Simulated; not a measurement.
# LiBH4: from a guess to a relaxed structure, part 2 of 3

Where does this trial cell of LiBH4 go when cell and atoms are let free?

DFT PBE, scalar-relativistic, plane waves, PAW. The steps go on from the part before.

## Step 3: Rough relaxation on the coarse mesh

Contents of input.yaml:

```yaml
crystal:
  lattice:
    - [-1.8395056, 1.97570089, 6.96056722]
    - [1.8395056, -1.97570089, 6.96056722]
    - [1.8395056, 1.97570089, -6.96056722]
  atoms:
    - { symbol: Li, position: [0.43866, 0.43866, 0.0] }
    - { symbol: Li, position: [0.18824999, 0.18824999, 0.0] }
    - { symbol: B, position: [0.06134, 0.56134, 0.5] }
    - { symbol: B, position: [0.31175001, 0.81175001, 0.5] }
    - { symbol: H, position: [0.20654401, 0.50153256, 0.70501145] }
    - { symbol: H, position: [0.79652111, 0.50153256, 0.29498855] }
    - { symbol: H, position: [0.38084636, 0.13433169, 0.75348532] }
    - { symbol: H, position: [0.38084636, 0.62736104, 0.24651468] }
    - { symbol: H, position: [0.11121001, 0.30012571, 0.18891571] }
    - { symbol: H, position: [0.11121001, 0.9222943, 0.81108429] }
    - { symbol: H, position: [0.26686363, 0.91432378, 0.64746015] }
    - { symbol: H, position: [0.26686363, 0.61940348, 0.35253985] }
basis:
  ecutwfc: 420
kpoints:
  mp_grid: { grid: [6, 6, 6] }
hamiltonian:
  xc: pbe
scf:
  occupations: { method: gaussian, width: 0.1 }
  lower_state_search: "off"
output:
  forces: true
  stress: true
  eigenvalues: true
relax:
  adjacent_minimum: "off"
  f_tol: 0.04
  max_steps: 70
  cell: { stress_tol: 0.4 }
```

Run with:

```console
$ dft run input.yaml --threads 1 --pin off --max-ram 2560MiB --backend cpu --events-out ev --progress --plain --runs-dir out
```

The log of the run:

```text
Warning: RAYON_NUM_THREADS=1 ignored (pool sized by the plan → 1); use --threads N
basis.fft_grid_basis auto: the FFT boxes are laid along the combinations [[1, 0, 1], [0, 1, 1], [0, 0, 1]] of the cell's own vectors, 3.951, 3.679 and 7.466 Å long. The dense box has 27×25×50 points. Along the cell's own vectors, as sized, it would have 50×50×50, 3.70 times as many. Of the 4 symmetry operations that the crystal satisfies within crystal.symmetry.tolerance (time reversal apart; of a slab, those that keep its plane) the dense box along the cell's own vectors carries 4, and the one as laid loses 3 of those. basis.fft_grid_basis: typed keeps the cell's own vectors: state it where this run's energies or levels are differenced outside the engine with another run's, or held beside a run that keeps those vectors.
Engine: dft, aarch64-unknown-linux-gnu
Pseudopotentials: kind: paw
Pseudopotential: Li, paw, valence charge 3, recommended cutoff 420 eV (normal), Li.paw
Pseudopotential: B, paw, valence charge 3, recommended cutoff 420 eV (normal), B.paw
Pseudopotential: H, paw, valence charge 1, recommended cutoff 420 eV (normal), H.paw
Functional definition: PBE
  parameter kappa = 0.804
  parameter beta = 0.06672455060314922
  exchange = pbe_x(kappa = kappa, mu = beta*pi^2/3)
  correlation = pbe_c(beta = beta)
Crystal: 12 atoms, lattice volume = 101.188 Å³
Basis set: ecut = 420 eV, 1995 PW (Γ), FFT grids on a1+a3, a2+a3, a3, exchange–correlation on 54×50×100 points (8 copies of the dense FFT grid, shifted against one another)
Bands: 22, of which v1, the nominal top of the filled ones, is band 10 counted from 1 (9 counted from 0)
Symmetry: 4 space group operations
Space group: Imm2 (ITA 44), of the structure as read, at distance tolerance 4.7e-5 Å
k-points: 46 of 216 (time reversal used)
Non-local potential: Li, projectors of the file, l = 0: 3, l = 1: 2, l = 2: 1
Non-local potential: B, projectors of the file, l = 0: 2, l = 1: 2, l = 2: 1
Non-local potential: H, projectors of the file, l = 0: 2, l = 1: 1
PAW form: soft (Blöchl's): semilocal exchange-correlation on the pseudo side does not see the compensation charge
PAW one-centre angular grid: Li, 110 points (default); XC on 64 Gauss nodes
PAW one-centre angular grid: B, 110 points (default); XC on 64 Gauss nodes
PAW one-centre angular grid: H, 110 points (default); XC on 64 Gauss nodes
Initial density: superposition of atomic densities (neutral atoms: chi_scale 0, normalization atom), corrected by the library's trained network
Initial wavefunctions: pseudopotential atomic-orbital guess
Functional: x = pbe(κ = 0.804, μ = 0.2195149727645171), c = pbe(β = 0.06672455060314922)
SCF iter   1: F=—  HF=-834.843269 eV  |F-HF|=—  |Δ(HF+E_count)|=         —  Δρ=1.33e-2  dr2=2.70e-1  ethr=1.77e-3  ⟨swp⟩=5.5  Hψ=5578  notcnv=0  defer=47
preconditioner: auto → LDOS  [metal: Δε(μ)=0.072 eV  Ē_g=12.857 eV  σ=0.100 eV  W_gap=0.36  n_scr=12 (ndim 8)  ℏωp=14.8 eV  f_vac=0.066  D(μ)=2.11/eV (n_scr^D=12)  β→1.0]
SCF iter   2: F=—  HF=-834.782098 eV  |F-HF|=—  |Δ(HF+E_count)|=   6.12e-2  Δρ=7.39e-3  dr2=5.62e-2  ethr=1.35e-3  ⟨swp⟩=3.0  Hψ=1970  notcnv=0  defer=246
SCF iter   3: F=—  HF=-834.781168 eV  |F-HF|=—  |Δ(HF+E_count)|=   9.30e-4  Δρ=3.62e-3  dr2=2.13e-2  ethr=2.81e-4  ⟨swp⟩=2.0  Hψ=1394  notcnv=0  defer=246
SCF iter   4: F=—  HF=-834.775600 eV  |F-HF|=—  |Δ(HF+E_count)|=   5.57e-3  Δρ=8.51e-4  dr2=8.31e-4  ethr=1.06e-4  ⟨swp⟩=2.0  Hψ=1510  notcnv=0  defer=231
SCF iter   5: F=—  HF=-834.775657 eV  |F-HF|=—  |Δ(HF+E_count)|=   5.67e-5  Δρ=1.87e-4  dr2=4.40e-5  ethr=4.15e-6  ⟨swp⟩=2.0  Hψ=1033  notcnv=0  defer=231
SCF iter   6: F=—  HF=-834.775680 eV  |F-HF|=—  |Δ(HF+E_count)|=   2.25e-5  Δρ=4.73e-5  dr2=4.94e-6  ethr=2.20e-7  ⟨swp⟩=2.3  Hψ=1089  notcnv=0  defer=231
SCF iter   7: F=—  HF=-834.775680 eV  |F-HF|=—  |Δ(HF+E_count)|=   4.81e-7  Δρ=1.88e-5  dr2=4.46e-7  ethr=2.47e-8  ⟨swp⟩=2.3  Hψ=1033  notcnv=0  defer=231
SCF iter   8: F=-834.775680 eV  HF=-834.775680 eV  |F-HF|=1.73e-8  |Δ(HF+E_count)|=   1.68e-7  Δρ=5.33e-6  dr2=4.11e-8  ethr=5.00e-10  ⟨swp⟩=9.9  Hψ=5561  notcnv=0
SCF 1 converged in 8 iterations: F = -834.775680 eV  dr2 = 4.11e-8
relax step   1: F+E_penalty+E_count = -834.77568027 eV  Δ(F+E_penalty+E_count) = +0.000e0 eV  max|allowed force component| = 3.470e1 eV/Å  Δτ_max = 0.0000 Å  P = +32.768 GPa  Ω = 101.188 Å³  (8 SCF iters, dr2 threshold 1.00e-7 eV, accepted)
Crystal: 12 atoms, lattice volume = 113.268 Å³
Basis set: ecut = 420 eV, 2229 PW (Γ), FFT grids on a1+a3, a2+a3, a3, exchange–correlation on 54×50×100 points (8 copies of the dense FFT grid, shifted against one another)
Initial density: handed on by an earlier stage of this run
Initial wavefunctions: those handed on with the density
SCF iter   1: F=—  HF=-844.496861 eV  |F-HF|=—  |Δ(HF+E_count)|=         —  Δρ=5.08e-2  dr2=2.94e0  ethr=3.10e-3  ⟨swp⟩=4.6  Hψ=4456  notcnv=0  defer=48
preconditioner: auto → LDOS  [metal: Δε(μ)=0.049 eV  Ē_g=12.105 eV  σ=0.100 eV  W_gap=0.26  n_scr=16 (ndim 8)  ℏωp=14.0 eV  f_vac=0.161  D(μ)=2.90/eV (n_scr^D=20)  β→1.0]
SCF iter   2: F=—  HF=-843.569586 eV  |F-HF|=—  |Δ(HF+E_count)|=   9.27e-1  Δρ=1.68e-2  dr2=3.26e-1  ethr=3.10e-3  ⟨swp⟩=2.8  Hψ=2240  notcnv=0  defer=229
SCF iter   3: F=—  HF=-843.554156 eV  |F-HF|=—  |Δ(HF+E_count)|=   1.54e-2  Δρ=8.64e-3  dr2=1.14e-1  ethr=1.63e-3  ⟨swp⟩=2.0  Hψ=1428  notcnv=0  defer=229
SCF iter   4: F=—  HF=-843.542378 eV  |F-HF|=—  |Δ(HF+E_count)|=   1.18e-2  Δρ=4.71e-3  dr2=3.38e-2  ethr=5.70e-4  ⟨swp⟩=2.0  Hψ=1328  notcnv=0  defer=229
SCF iter   5: F=—  HF=-843.535702 eV  |F-HF|=—  |Δ(HF+E_count)|=   6.68e-3  Δρ=2.08e-3  dr2=5.46e-3  ethr=1.69e-4  ⟨swp⟩=1.2  Hψ=1400  notcnv=0  defer=219
SCF iter   6: F=—  HF=-843.535129 eV  |F-HF|=—  |Δ(HF+E_count)|=   5.74e-4  Δρ=7.92e-4  dr2=8.15e-4  ethr=2.73e-5  ⟨swp⟩=2.4  Hψ=1100  notcnv=0  defer=219
SCF iter   7: F=—  HF=-843.535004 eV  |F-HF|=—  |Δ(HF+E_count)|=   1.25e-4  Δρ=2.60e-4  dr2=2.37e-4  ethr=4.07e-6  ⟨swp⟩=2.7  Hψ=1156  notcnv=0  defer=219
SCF iter   8: F=—  HF=-843.534960 eV  |F-HF|=—  |Δ(HF+E_count)|=   4.46e-5  Δρ=1.53e-4  dr2=4.01e-5  ethr=1.18e-6  ⟨swp⟩=2.0  Hψ=898  notcnv=0  defer=219
SCF iter   9: F=—  HF=-843.534953 eV  |F-HF|=—  |Δ(HF+E_count)|=   6.17e-6  Δρ=7.00e-5  dr2=5.33e-6  ethr=2.01e-7  ⟨swp⟩=2.3  Hψ=1045  notcnv=0  defer=219
SCF iter  10: F=-843.534953 eV  HF=-843.534953 eV  |F-HF|=2.63e-8  |Δ(HF+E_count)|=   2.78e-7  Δρ=2.87e-5  dr2=5.30e-7  ethr=6.00e-9  ⟨swp⟩=10.6  Hψ=6065  notcnv=0
SCF 2 converged in 10 iterations: F = -843.534953 eV  dr2 = 5.30e-7
relax step   2: F+E_penalty+E_count = -843.53495322 eV  Δ(F+E_penalty+E_count) = -8.759e0 eV  max|allowed force component| = 7.027e0 eV/Å  Δτ_max = 0.1655 Å  P = +12.936 GPa  Ω = 113.268 Å³  energy of the carried Pulay correction = -1.864e-2 eV  (10 SCF iters, dr2 threshold 1.20e-6 eV, accepted)
Crystal: 12 atoms, lattice volume = 124.026 Å³
Basis set: ecut = 420 eV, 2449 PW (Γ), FFT grids on a1+a3, a2+a3, a3, exchange–correlation on 54×50×100 points (8 copies of the dense FFT grid, shifted against one another)
iter 1 solved again at ethr=1.72e-3 eV; its pass at ethr=3.10e-3 eV (dr2=3.44e-1 eV) is discarded
SCF iter   1: F=—  HF=-845.356875 eV  |F-HF|=—  |Δ(HF+E_count)|=         —  Δρ=1.82e-2  dr2=3.50e-1  ethr=1.72e-3  ⟨swp⟩=1.7  Hψ=5760  notcnv=0
preconditioner: auto → LDOS  [insulator: Δε(μ)=0.220 eV  Ē_g=11.922 eV  σ=0.100 eV  W_gap=0.57  n_scr=16 (ndim 8)  ℏωp=13.3 eV  f_vac=0.163  D(μ)=2.18/eV (n_scr^D=12)  ε∞_Penn≈2.3  β→1.0]
SCF iter   2: F=—  HF=-845.272573 eV  |F-HF|=—  |Δ(HF+E_count)|=   8.43e-2  Δρ=8.04e-3  dr2=9.01e-2  ethr=1.72e-3  ⟨swp⟩=2.2  Hψ=1891  notcnv=0
SCF iter   3: F=—  HF=-845.252009 eV  |F-HF|=—  |Δ(HF+E_count)|=   2.06e-2  Δρ=3.70e-3  dr2=1.96e-2  ethr=4.50e-4  ⟨swp⟩=2.0  Hψ=1947  notcnv=0  defer=150
SCF iter   4: F=—  HF=-845.248770 eV  |F-HF|=—  |Δ(HF+E_count)|=   3.24e-3  Δρ=1.78e-3  dr2=3.56e-3  ethr=9.82e-5  ⟨swp⟩=1.9  Hψ=1104  notcnv=0  defer=150
SCF iter   5: F=—  HF=-845.248497 eV  |F-HF|=—  |Δ(HF+E_count)|=   2.73e-4  Δρ=6.05e-4  dr2=4.47e-4  ethr=1.78e-5  ⟨swp⟩=2.2  Hψ=1046  notcnv=0  defer=150
SCF iter   6: F=—  HF=-845.248531 eV  |F-HF|=—  |Δ(HF+E_count)|=   3.40e-5  Δρ=2.46e-4  dr2=1.12e-4  ethr=2.24e-6  ⟨swp⟩=2.4  Hψ=1238  notcnv=0  defer=153
SCF iter   7: F=—  HF=-845.248529 eV  |F-HF|=—  |Δ(HF+E_count)|=   1.61e-6  Δρ=1.11e-4  dr2=1.49e-5  ethr=5.60e-7  ⟨swp⟩=2.6  Hψ=1057  notcnv=0  defer=153
SCF iter   8: F=—  HF=-845.248528 eV  |F-HF|=—  |Δ(HF+E_count)|=   1.03e-6  Δρ=6.11e-5  dr2=4.75e-6  ethr=7.44e-8  ⟨swp⟩=2.7  Hψ=1112  notcnv=0  defer=153
SCF iter   9: F=—  HF=-845.248528 eV  |F-HF|=—  |Δ(HF+E_count)|=   2.73e-7  Δρ=3.52e-5  dr2=1.77e-6  ethr=2.38e-8  ⟨swp⟩=1.0  Hψ=801  notcnv=0  defer=153
SCF iter  10: F=-845.248527 eV  HF=-845.248527 eV  |F-HF|=1.26e-7  |Δ(HF+E_count)|=   4.12e-7  Δρ=9.95e-6  dr2=2.17e-7  ethr=6.00e-9  ⟨swp⟩=9.1  Hψ=5619  notcnv=0
SCF 3 converged in 10 iterations: F = -845.248527 eV  dr2 = 2.17e-7
relax step   3: F+E_penalty+E_count = -845.24852727 eV  Δ(F+E_penalty+E_count) = -1.714e0 eV  max|allowed force component| = 3.212e0 eV/Å  Δτ_max = 0.0865 Å  P = +7.923 GPa  Ω = 124.026 Å³  energy of the carried Pulay correction = -3.356e-2 eV  (10 SCF iters, dr2 threshold 1.20e-6 eV, accepted)
[... from here on, the SCF cycles and remarks between the steps are left out ...]
relax step   4: F+E_penalty+E_count = -845.95530414 eV  Δ(F+E_penalty+E_count) = -7.068e-1 eV  max|allowed force component| = 1.009e0 eV/Å  Δτ_max = 0.0653 Å  P = +4.627 GPa  Ω = 133.285 Å³  energy of the carried Pulay correction = -4.532e-2 eV  (10 SCF iters, dr2 threshold 1.20e-6 eV, accepted)
relax step   5: F+E_penalty+E_count = -846.23639573 eV  Δ(F+E_penalty+E_count) = -2.811e-1 eV  max|allowed force component| = 2.978e-1 eV/Å  Δτ_max = 0.0456 Å  P = +2.094 GPa  Ω = 140.584 Å³  energy of the carried Pulay correction = -5.397e-2 eV  (10 SCF iters, dr2 threshold 1.20e-6 eV, accepted)
relax step   6: F+E_penalty+E_count = -846.33908766 eV  Δ(F+E_penalty+E_count) = -1.027e-1 eV  max|allowed force component| = 9.438e-2 eV/Å  Δτ_max = 0.0771 Å  P = +0.673 GPa  Ω = 139.886 Å³  energy of the carried Pulay correction = -5.317e-2 eV  (8 SCF iters, dr2 threshold 1.20e-6 eV, accepted)
relax step   7: F+E_penalty+E_count = -846.35142521 eV  Δ(F+E_penalty+E_count) = -1.234e-2 eV  max|allowed force component| = 3.434e-2 eV/Å  Δτ_max = 0.0292 Å  P = -0.068 GPa  Ω = 140.464 Å³  energy of the carried Pulay correction = -5.384e-2 eV  (8 SCF iters, dr2 threshold 1.20e-6 eV, accepted)
relax step   8: F+E_penalty+E_count = -846.52751398 eV  Δ(F+E_penalty+E_count) = -1.761e-1 eV  max|allowed force component| = 3.342e-2 eV/Å  Δτ_max = 0.0000 Å  P = +0.632 GPa  Ω = 140.464 Å³  stress off target by 1.32e0 GPa  SCF on the basis re-selected at this cell (its energy is not comparable with the rows above)  (8 SCF iters)
relax step   9: F+E_penalty+E_count = -846.53643036 eV  Δ(F+E_penalty+E_count) = -8.916e-3 eV  max|allowed force component| = 5.489e-2 eV/Å  Δτ_max = 0.0163 Å  P = +0.134 GPa  Ω = 143.959 Å³  energy of the carried Pulay correction = -3.156e-3 eV  (8 SCF iters, dr2 threshold 1.20e-6 eV, accepted)
relax step  10: F+E_penalty+E_count = -846.53642220 eV  Δ(F+E_penalty+E_count) = +8.160e-6 eV  max|allowed force component| = 1.901e-2 eV/Å  Δτ_max = 0.0063 Å  P = -0.004 GPa  Ω = 145.030 Å³  energy of the carried Pulay correction = -4.200e-3 eV  (7 SCF iters, dr2 threshold 1.88e-7 eV, accepted)
Basis set: ecut = 420 eV, 2867 PW (Γ), FFT grids on a1+a3, a2+a3, a3, exchange–correlation on 60×54×128 points (8 copies of the dense FFT grid, shifted against one another)
iter 1 solved again at ethr=2.75e-7 eV; its pass at ethr=3.10e-3 eV (dr2=5.49e-5 eV) is discarded
SCF iter   1: F=—  HF=-846.536631 eV  |F-HF|=—  |Δ(HF+E_count)|=         —  Δρ=1.92e-4  dr2=3.58e-6  ethr=2.75e-7  ⟨swp⟩=2.3  Hψ=7856  notcnv=0
preconditioner: auto → LDOS  [metal: Δε(μ)=0.027 eV  Ē_g=10.953 eV  σ=0.100 eV  W_gap=0.15  n_scr=20 (ndim 8)  ℏωp=12.3 eV  f_vac=0.117  D(μ)=3.25/eV (n_scr^D=20)  β→1.0]
SCF iter   2: F=—  HF=-846.540777 eV  |F-HF|=—  |Δ(HF+E_count)|=   4.15e-3  Δρ=1.60e-5  dr2=6.00e-7  ethr=1.79e-8  ⟨swp⟩=2.0  Hψ=1386  notcnv=0
SCF iter   3: F=—  HF=-846.540777 eV  |F-HF|=—  |Δ(HF+E_count)|=   3.69e-8  Δρ=8.52e-6  dr2=1.78e-7  ethr=3.00e-9  ⟨swp⟩=2.0  Hψ=1341  notcnv=0
SCF iter   4: F=—  HF=-846.540777 eV  |F-HF|=—  |Δ(HF+E_count)|=   2.84e-7  Δρ=3.66e-6  dr2=3.17e-8  ethr=8.90e-10  ⟨swp⟩=2.0  Hψ=1299  notcnv=0
SCF iter   5: F=—  HF=-846.540777 eV  |F-HF|=—  |Δ(HF+E_count)|=   1.63e-7  Δρ=1.83e-6  dr2=9.15e-9  ethr=3.84e-11  ⟨swp⟩=5.6  Hψ=4304  notcnv=0
SCF iter   6: F=-846.540777 eV  HF=-846.540777 eV  |F-HF|=1.59e-9  |Δ(HF+E_count)|=   7.83e-9  Δρ=8.81e-7  dr2=2.21e-9  ethr=3.84e-11  ⟨swp⟩=4.2  Hψ=2525  notcnv=0
SCF 11 converged in 6 iterations: F = -846.540777 eV  dr2 = 2.21e-9
relax step  11: F+E_penalty+E_count = -846.54077750 eV  Δ(F+E_penalty+E_count) = -4.355e-3 eV  max|allowed force component| = 1.920e-2 eV/Å  Δτ_max = 0.0000 Å  P = +0.001 GPa  Ω = 145.030 Å³  stress off target by 1.30e-2 GPa  SCF on the basis re-selected at this cell (its energy is not comparable with the rows above)  (6 SCF iters)
basis re-selected at this cell: Δ(F+E_penalty+E_count) = -4.355e-3 eV, ΔP = +0.005 GPa vs the last step (what re-selecting the basis moved, of the pressure what is left beyond the Pulay correction that the steps carried, after the strain that the cell walked since its last selection, with what the two solves' SCF thresholds leave and, on support functions, any second-order correction that the steps lacked; it is no measure of the basis error at this ecutwfc). The dense FFT grid was sized anew with the basis: this SCF ran on 30×27×64 points, the steps before it on 27×27×64, so part of this shift can come from that change (see relax.cell in the input reference). This SCF's stress stands 1.30e-2 GPa from its target on what of the cell is left free (relax.cell.stress_tol is 4.00e-1 GPa) and its largest allowed force component is 1.92e-2 eV/Å (relax.f_tol is 4.00e-2 eV/Å): within both
SCF converged after 6 iterations
Free energy (F): -846.540777 eV
Harris-Foulkes:  -846.540777 eV  (|F-HF|=1.59e-9)
Internal energy: -846.524587 eV  (E = F + TS)
E sigma→0 (E₀):  -846.532682 eV
Entropy (-TS):   -0.016190 eV (-1.349 meV/atom)
Fermi energy:    0.212201 eV
--- Per-component energies (eV) ---
  E_band       = -280.027164
  E_kinetic    = 249.196494
  E_local      = -699.106746  (includes V_loc(G=0)·N_el)
  E_nonlocal   = -30.655199
  E_hartree    = 215.291309
  E_xc         = -155.606025
  E_vxc        = -193.722980  (∫ρ·V_xc dr)
  E_paw        = -203.673515  (= ΣΔE_a)
  E_vpaw       = -36.310982  (= ΣTr[D̂ρ^β])
  E_aug_tail   = -0.010508  (compensation charges beyond the density's cutoff)
  E_ewald      = -221.960398
  E_smearing   = -0.016190  (= −TS)
  E_closure    = -0.000000  (closes the sum)
  Σ components = -846.540777   (vs F -846.540777, Δ=0.00e0)
--- Forces (eV/Å), atoms counted from 1 ---
  atom   1  Li    -0.00000000     0.00000000    -0.00532714
  atom   2  Li    -0.00000000     0.00000000     0.00118829
  atom   3  B      0.00000000     0.00000000     0.01920279
  atom   4  B     -0.00000000     0.00000000    -0.00464359
  atom   5  H      0.00000000    -0.00795632     0.00251102
  atom   6  H      0.00000000     0.00795632     0.00251102
  atom   7  H     -0.00144009     0.00000000     0.00577565
  atom   8  H      0.00144009     0.00000000     0.00577565
  atom   9  H     -0.00258090    -0.00000000    -0.00734245
  atom  10  H      0.00258090     0.00000000    -0.00734245
  atom  11  H      0.00215333     0.00000000    -0.00614825
  atom  12  H     -0.00215333     0.00000000    -0.00614825
  max |Σ_I F_I| component: 1.23e-5 eV/Å
--- Stress (GPa, compression-positive) ---
       -0.007221      -0.000000      -0.000000
       -0.000000       0.012986      -0.000000
       -0.000000      -0.000000      -0.001588
  P = ⅓ Tr σ = 0.0014 GPa (0.014 kbar)
--- Band table (eV; the first three rows and the last of 46) ---
  k-point 0: bands = ["-47.3205", "-47.2823", "-10.2242", "-9.9782", "-6.1289", "-5.1329", "-5.0956", "-3.7755", "-3.5878", "1.1515", "1.3163", "1.7345", "3.3362", "3.7069", "4.9573", "5.2776", "5.8912", "5.9832", "6.0198", "6.5851", "6.7741", "8.4963"]
  k-point 1: bands = ["-47.3204", "-47.2822", "-10.0203", "-9.7625", "-5.9207", "-5.5546", "-5.1536", "-4.1903", "-3.8398", "0.2400", "0.6644", "2.2880", "3.3781", "4.3814", "4.9777", "5.3429", "5.8057", "6.1478", "6.5136", "6.9757", "7.9088", "8.3090"]
  k-point 2: bands = ["-47.3203", "-47.2821", "-9.5268", "-9.2512", "-6.4340", "-5.4574", "-5.3222", "-5.0438", "-3.9611", "-1.0421", "0.1567", "2.8342", "3.2409", "4.2187", "4.8206", "5.1542", "5.8458", "6.1016", "6.9680", "7.3929", "7.5810", "8.5783"]
  k-point 45: bands = ["-47.3205", "-47.2823", "-10.2065", "-10.0003", "-6.0669", "-5.2067", "-5.0977", "-3.7756", "-3.5812", "1.1092", "1.3268", "2.0229", "2.7013", "4.4498", "4.6631", "5.0899", "5.5528", "5.7498", "6.9287", "7.2991", "7.3322", "7.4358"]
--- Relaxed structure (9 steps of the walk, 9 accepted, 2 SCFs on fresh bases) ---
  F+E_penalty+E_count = -846.54077750 eV   max|allowed force component| = 1.920e-2 eV/Å   (the final SCF, on the basis selected at the relaxed cell)
  cell:  # Å, volume = 145.0301 Å³
    - [-1.9813586083430184, 2.0298412739595593, 9.015150497387474]
    - [1.9813586083430184, -2.0298412739595593, 9.015150497387474]
    - [1.9813586083430184, 2.0298412739595593, -9.015150497387474]
  atoms:
    - { symbol: Li, position: [0.44856724825806193, 0.44856724825806193, 7.316911704419222e-20] }
    - { symbol: Li, position: [0.18040532283507485, 0.18040532283507485, 7.316911704419222e-20] }
    - { symbol: B, position: [0.06336150017466938, 0.5633615001746692, 0.5] }
    - { symbol: B, position: [0.3151759359558956, 0.8151759359558957, 0.4999999999999999] }
    - { symbol: H, position: [0.2750742669543659, 0.5265319445105119, 0.7485423224438539] }
    - { symbol: H, position: [0.777989622066658, 0.526531944510512, 0.251457677556146] }
    - { symbol: H, position: [0.36313146341539126, 0.10493607639093572, 0.7418046129755443] }
    - { symbol: H, position: [0.36313146341539126, 0.6213268504398468, 0.2581953870244556] }
    - { symbol: H, position: [0.10026658356506012, 0.3466182072883917, 0.24635162372333158] }
    - { symbol: H, position: [0.10026658356506017, 0.8539149598417287, 0.7536483762766686] }
    - { symbol: H, position: [0.2667675648971856, 1.0074284865917573, 0.7406609216945718] }
    - { symbol: H, position: [0.26676756489718567, 0.5261066432026137, 0.259339078305428] }
```

It took 2.7 min on 1 thread of Arm Neoverse V1, shared host; peak memory 0.43 GiB.

Relaxation path:

```csv
step,energy from step 1 (eV/cell),largest force component (eV/Å),pressure (GPa),volume (Å³)
1,0.0000,34.6957,32.77,101.19
2,-8.7593,7.0273,12.94,113.27
3,-10.4728,3.2116,7.92,124.03
4,-11.1796,1.0095,4.63,133.29
5,-11.4607,0.2978,2.09,140.58
6,-11.5634,0.0944,0.67,139.89
7,-11.5757,0.0343,-0.07,140.46
8,-11.7518,0.0334,0.63,140.46
9,-11.7608,0.0549,0.13,143.96
10,-11.7607,0.0190,0.00,145.03
11,-11.7651,0.0192,0.00,145.03
```

Step 1 is the start. Steps 8, 11 each repeat the geometry before them on a plane-wave basis chosen anew, so the energy can jump there without any move.

Lengths and angles in the start's conventional setting:

|  | before | after | change |
| --- | --- | --- | --- |
| a (Å) | 3.679 | 3.963 | +7.7 % |
| b (Å) | 3.951 | 4.060 | +2.7 % |
| c (Å) | 13.921 | 18.030 | +29.5 % |
| volume (Å³/atom) | 8.43 | 12.09 | +43.3 % |
| shortest distance (Å) | 0.828 | 1.205 | +45.7 % |
| space group (0.01 Å) | Imm2 | Imm2 | same |

The run keeps the 4 symmetry operations of the start, so it could not have lowered the symmetry.

(Continued in part 3 of 3.)
